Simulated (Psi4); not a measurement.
# TiF4 (SMILES [F][Ti]([F])([F])[F]) at SVWN5/def2-SVP, part 2 of 2

Psi4 1.11.

**3. The distorted shape, same level**

Contents of job.py:

```python
import psi4

psi4.set_memory(2200000000)
psi4.set_num_threads(1)
psi4.core.set_output_file('run.log', False)

geom = psi4.geometry("""
0 1
F      0.239186    -0.576604     1.734033
Ti     0.064126     0.180126     0.177543
F     -1.185994     1.387126     0.257043
F     -0.427660    -1.200750    -1.183680
F      1.566876     0.930466    -0.274847
units angstrom
symmetry c1
""")

psi4.set_options({
    'basis': 'def2-SVP',
    'puream': True,
    'e_convergence': 1e-09,
    'd_convergence': 1e-08,
    'scf_type': 'pk',
    'dft_radial_points': 99,
    'dft_spherical_points': 590,
})

e_tot, wfn = psi4.energy("scf", dft_functional={"name": "SVWN5", "x_functionals": {"LDA_X": {}}, "c_functionals": {"LDA_C_VWN": {}}}, molecule=geom, return_wfn=True)
psi4.oeprop(wfn, "LOWDIN_CHARGES", "MULLIKEN_CHARGES", "DIPOLE")
print('E =', round(e_tot, 9))
for k, v in sorted(psi4.core.scalar_variables().items()):
    print(f'{k:45s} {v:18.10f}')
```

The run is started by

```console
$ python job.py
```

run.log:

```text
=> Loading Basis Set <=

    Name: DEF2-SVP
    Role: ORBITAL
    Keyword: BASIS

         ---------------------------------------------------------
                                   SCF
                              RKS Reference
                        1 Threads,   2098 MiB Core
         ---------------------------------------------------------

  ==> Geometry <==

    Molecular point group: c1
    Full point group: C1

    Geometry (in Angstrom), charge = 0, multiplicity = 1:

       Center              X                  Y                   Z               Mass
    ------------   -----------------  -----------------  -----------------  -----------------
         F            0.184884966717    -0.729097894249     1.583716973028    18.998403162730
         TI           0.009824966717     0.027632105751     0.027226973028    47.947941980000
         F           -1.240295033283     1.234632105751     0.106726973028    18.998403162730
         F           -0.481961033283    -1.353243894249    -1.333996026972    18.998403162730
         F            1.512574966717     0.777972105751    -0.425163026972    18.998403162730

  Running in c1 symmetry.

  Rotational constants: A =      0.10996  B =      0.09822  C =      0.09821 [cm^-1]
  Rotational constants: A =   3296.53975  B =   2944.55133  C =   2944.37487 [MHz]
  Nuclear repulsion =  320.404965506897213

  Charge       = 0
  Multiplicity = 1
  Electrons    = 58
  Nalpha       = 29
  Nbeta        = 29

  ==> Algorithm <==

  SCF Algorithm Type is PK.
  DIIS enabled.
  MOM disabled.
  Fractional occupation disabled.
  Guess Type is SAD.
  Energy threshold   = 1.00e-09
  Density threshold  = 1.00e-08
  Integral threshold = 1.00e-12

  ==> Primary Basis <==

  Basis Set: DEF2-SVP
    Blend: DEF2-SVP
    Number of shells: 35
    Number of basis functions: 87
    Number of Cartesian functions: 96
    Spherical Harmonics?: true
    Max angular momentum: 3

  ==> DFT Potential <==

   => LibXC <=

    Version 7.1.2

   => Composite Functional: SVWN5 <=

    Slater exchange
    Vosko, Wilk & Nusair (VWN5)

    Deriv               =              1
    GGA                 =          FALSE
    Meta                =          FALSE

    Exchange Hybrid     =          FALSE
    MP2 Hybrid          =          FALSE

   => Exchange Functionals <=

    1.0000         XC_LDA_X

   => Correlation Functionals <=

    1.0000     XC_LDA_C_VWN

   => LibXC Density Thresholds  <==

    XC_LDA_C_VWN:  1.00E-15
    XC_LDA_X:  1.00E-15

   => Molecular Quadrature <=

    Radial Scheme          =       TREUTLER
    Pruning Scheme         =           NONE
    Nuclear Scheme         =       TREUTLER

    Blocking Scheme        =         OCTREE
    BS radius alpha        =              1
    Pruning alpha          =              1
    Radial Points          =             99
    Spherical Points       =            590
    Total Points           =         283337
    Total Blocks           =           2159
    Max Points             =            256
    Max Functions          =             84
    Weights Tolerance      =       1.00E-15

  ==> Integral Setup <==

  Using in-core PK algorithm.
   Calculation information:
      Number of atoms:                   5
      Number of AO shells:              35
      Number of primitives:             77
      Number of atomic orbitals:        96
      Number of basis functions:        87

      Integral cutoff                 1.00e-12
      Number of threads:                 1

  Performing in-core PK
  Using 14657412 doubles for integral storage.
  We computed 161619 shell quartets total.
  Whereas there are 198765 unique shell quartets.

  ==> DiskJK: Disk-Based J/K Matrices <==

    J tasked:                  Yes
    K tasked:                   No
    wK tasked:                  No
    Memory [MiB]:             1454
    Schwarz Cutoff:          1E-12

  Cached 100.0% of DFT collocation blocks in 0.116 [GiB].

  Minimum eigenvalue in the overlap matrix is 3.4917438856E-02.
  Reciprocal condition number of the overlap matrix is 1.1473359277E-02.
    Using symmetric orthogonalization.

  ==> Pre-Iterations <==

  SCF Guess: Superposition of Atomic Densities via on-the-fly atomic UHF (no occupation information).

   -------------------------
    Irrep   Nso     Nmo
   -------------------------
     A         87      87
   -------------------------
    Total      87      87
   -------------------------

  ==> Iterations <==

                        Total Energy        Delta E     RMS |[F,P]|

   @RKS iter SAD: -1243.04334971351636   -1.24304e+03   0.00000e+00
   @RKS iter   1: -1243.82354926059497   -7.80200e-01   1.09295e-02 ADIIS/DIIS
   @RKS iter   2: -1222.99173343980328    2.08318e+01   7.00499e-02 ADIIS/DIIS
   @RKS iter   3: -1241.92573643436572   -1.89340e+01   3.13678e-02 ADIIS/DIIS
   @RKS iter   4: -1242.54057327275564   -6.14837e-01   2.60401e-02 ADIIS/DIIS
   @RKS iter   5: -1244.06450757526591   -1.52393e+00   6.32890e-03 ADIIS/DIIS
   @RKS iter   6: -1244.14574316776384   -8.12356e-02   2.43053e-03 ADIIS/DIIS
   @RKS iter   7: -1244.16035650579693   -1.46133e-02   9.41174e-04 ADIIS/DIIS
   @RKS iter   8: -1244.16300242991747   -2.64592e-03   9.82554e-05 DIIS
   @RKS iter   9: -1244.16302072448298   -1.82946e-05   4.36541e-05 DIIS
   @RKS iter  10: -1244.16302522924298   -4.50476e-06   1.76379e-05 DIIS
   @RKS iter  11: -1244.16302613304333   -9.03800e-07   1.46023e-06 DIIS
   @RKS iter  12: -1244.16302613832931   -5.28598e-09   4.94865e-07 DIIS
   @RKS iter  13: -1244.16302613899484   -6.65523e-10   7.56542e-08 DIIS
   @RKS iter  14: -1244.16302613900780   -1.29603e-11   3.70882e-08 DIIS
   @RKS iter  15: -1244.16302613901303   -5.22959e-12   1.32880e-09 DIIS
  Energy and wave function converged.

  ==> Post-Iterations <==

   Electrons on quadrature grid:
      Ntotal   =   58.0000039649 ; deviation = 3.965e-06

    Orbital Energies [Eh]
    ---------------------

    Doubly Occupied:

       1A   -177.341827     2A    -24.134437     3A    -24.134396
       4A    -24.134393     5A    -24.073677     6A    -19.566304
       7A    -16.400238     8A    -16.399875     9A    -16.399875
      10A     -2.336293    11A     -1.513880    12A     -1.513878
      13A     -1.500013    14A     -1.059848    15A     -1.048425
      16A     -1.048423    17A     -0.983824    18A     -0.452187
      19A     -0.452185    20A     -0.440181    21A     -0.432432
      22A     -0.432427    23A     -0.417589    24A     -0.402648
      25A     -0.402646    26A     -0.393398    27A     -0.369406
      28A     -0.334724    29A     -0.334723

    Virtual:

      30A     -0.173836    31A     -0.173829    32A     -0.144172
      33A     -0.121695    34A     -0.121685    35A     -0.030507
      36A      0.100585    37A      0.122751    38A      0.128677
      39A      0.128690    40A      0.522841    41A      0.522854
      42A      0.543016    43A      0.543020    44A      0.583788
      45A      0.995419    46A      1.027417    47A      1.027437
      48A      1.034982    49A      1.039364    50A      1.039381
      51A      1.081171    52A      1.145696    53A      1.154959
      54A      1.154981    55A      1.245478    56A      1.245502
      57A      1.411147    58A      1.414590    59A      1.433712
      60A      1.433722    61A      1.498597    62A      1.498620
      63A      1.519678    64A      1.572523    65A      1.572540
      66A      1.649697    67A      1.757779    68A      2.923692
      69A      2.924028    70A      2.924030    71A      2.939589
      72A      2.939590    73A      2.949056    74A      2.958401
      75A      2.958406    76A      2.968366    77A      3.006594
      78A      3.006594    79A      3.079334    80A      3.079336
      81A      3.151090    82A      3.151135    83A      3.156835
      84A      3.181469    85A      3.181483    86A      3.188600
      87A      3.258713

    Final Occupation by Irrep:
              A
    DOCC [    29 ]
    NA   [    29 ]
    NB   [    29 ]

  @RKS Final Energy: -1244.16302613901303

   => Energetics <=

    Nuclear Repulsion Energy =            320.4049655068972129
    One-Electron Energy =               -2358.4107137234514084
    Two-Electron Energy =                 873.0821238836289240
    DFT Exchange-Correlation Energy =     -79.2394018060878693
    Empirical Dispersion Energy =           0.0000000000000000
    VV10 Nonlocal Energy =                  0.0000000000000000
    Total Energy =                      -1244.1630261390130272

Computation Completed

Properties will be evaluated at   0.000000,   0.000000,   0.000000 [a0]

Properties computed using the SCF density matrix

 Multipole Moments:

 ------------------------------------------------------------------------------------
     Multipole            Electronic (a.u.)      Nuclear  (a.u.)        Total (a.u.)
 ------------------------------------------------------------------------------------

 L = 1.  Multiply by 2.5417464519 to convert [e a0] to [Debye]
 Dipole X            :          0.1262315           -0.0132582            0.1129733
 Dipole Y            :          0.3546261           -0.0372878            0.3173383
 Dipole Z            :          0.3495204           -0.0367411            0.3127792
 Magnitude           :                                                    0.4596709

 ------------------------------------------------------------------------------------

	total time  =          4 seconds =       0.07 minutes

Properties will be evaluated at   0.000000,   0.000000,   0.000000 [a0]
OEProp: No title given, name of density matrix used for the following properties is 'SCF density'

 Multipole Moments:

 ------------------------------------------------------------------------------------
     Multipole            Electronic (a.u.)      Nuclear  (a.u.)        Total (a.u.)
 ------------------------------------------------------------------------------------

 L = 1.  Multiply by 2.5417464519 to convert [e a0] to [Debye]
 Dipole X            :          0.1262315           -0.0132582            0.1129733
 Dipole Y            :          0.3546261           -0.0372878            0.3173383
 Dipole Z            :          0.3495204           -0.0367411            0.3127792
 Magnitude           :                                                    0.4596709

 ------------------------------------------------------------------------------------
  Mulliken Charges: (a.u.)
   Center  Symbol    Alpha    Beta     Spin     Total
       1     F     4.63543  4.63543  0.00000 -0.27085
       2    TI    10.42504 10.42504  0.00000  1.14992
       3     F     4.63543  4.63543  0.00000 -0.27086
       4     F     4.66868  4.66868  0.00000 -0.33736
       5     F     4.63542  4.63542  0.00000 -0.27085

   Total alpha = 29.00000, Total beta = 29.00000, Total charge =  0.00000

  Lowdin Charges: (a.u.)
   Center  Symbol    Alpha    Beta     Spin     Total
       1     F     4.52541  4.52541  0.00000 -0.05081
       2    TI    10.81806 10.81806  0.00000  0.36388
       3     F     4.52541  4.52541  0.00000 -0.05082
       4     F     4.60572  4.60572  0.00000 -0.21144
       5     F     4.52540  4.52540  0.00000 -0.05081

  Total alpha = 29.00000, Total beta = 29.00000, Total charge = -0.00000
```

The script printed:

```text
E = -1244.163026139
CURRENT ENERGY                                  -1244.1630261390
CURRENT REFERENCE ENERGY                        -1244.1630261390
DD SOLVATION ENERGY                                 0.0000000000
DFT FUNCTIONAL TOTAL ENERGY                     -1244.1630261390
DFT TOTAL ENERGY                                -1244.1630261390
DFT VV10 ENERGY                                     0.0000000000
DFT XC ENERGY                                     -79.2394018061
GRID ELECTRONS ALPHA                               29.0000019825
GRID ELECTRONS BETA                                29.0000019825
GRID ELECTRONS TOTAL                               58.0000039649
NUCLEAR REPULSION ENERGY                          320.4049655069
ONE-ELECTRON ENERGY                             -2358.4107137235
PCM POLARIZATION ENERGY                             0.0000000000
PE ENERGY                                           0.0000000000
SCF ITERATION ENERGY                            -1244.1630261390
SCF ITERATIONS                                     15.0000000000
SCF TOTAL ENERGY                                -1244.1630261390
TWO-ELECTRON ENERGY                               873.0821238836
XC GRID RADIAL POINTS                              99.0000000000
XC GRID SPHERICAL POINTS                          590.0000000000
XC GRID TOTAL POINTS                           283337.0000000000
```

Run time: 5.7 s. Hardware: 1 thread of Intel Xeon 6975P-C (Granite Rapids), shared host; peak memory 0.46 GiB.

**4. What came out**

This closing draws on all 2 parts.

At SVWN5/def2-SVP:

| quantity | value |
| --- | --- |
| first shape: total energy | -1244.19344 Eh |
| first shape: dipole moment | 0.00 D |
| first shape: HOMO energy | -10.31 eV |
| first shape: LUMO energy | -4.08 eV |
| first shape: HOMO–LUMO gap | 6.23 eV |
| distorted shape: total energy | -1244.16303 Eh |
| distorted shape: dipole moment | 1.17 D |
| distorted shape: HOMO energy | -9.11 eV |
| distorted shape: LUMO energy | -4.73 eV |
| distorted shape: HOMO–LUMO gap | 4.38 eV |
| energy change with the Ti2–F4 bond stretched from 1.740 to 2.000 Å | 0.828 eV |

In words: With the Ti2–F4 bond stretched from 1.740 to 2.000 Å the energy rises by 0.83 eV (79.9 kJ/mol). The first shape isn't relaxed at this level, so the change isn't measured from a minimum.
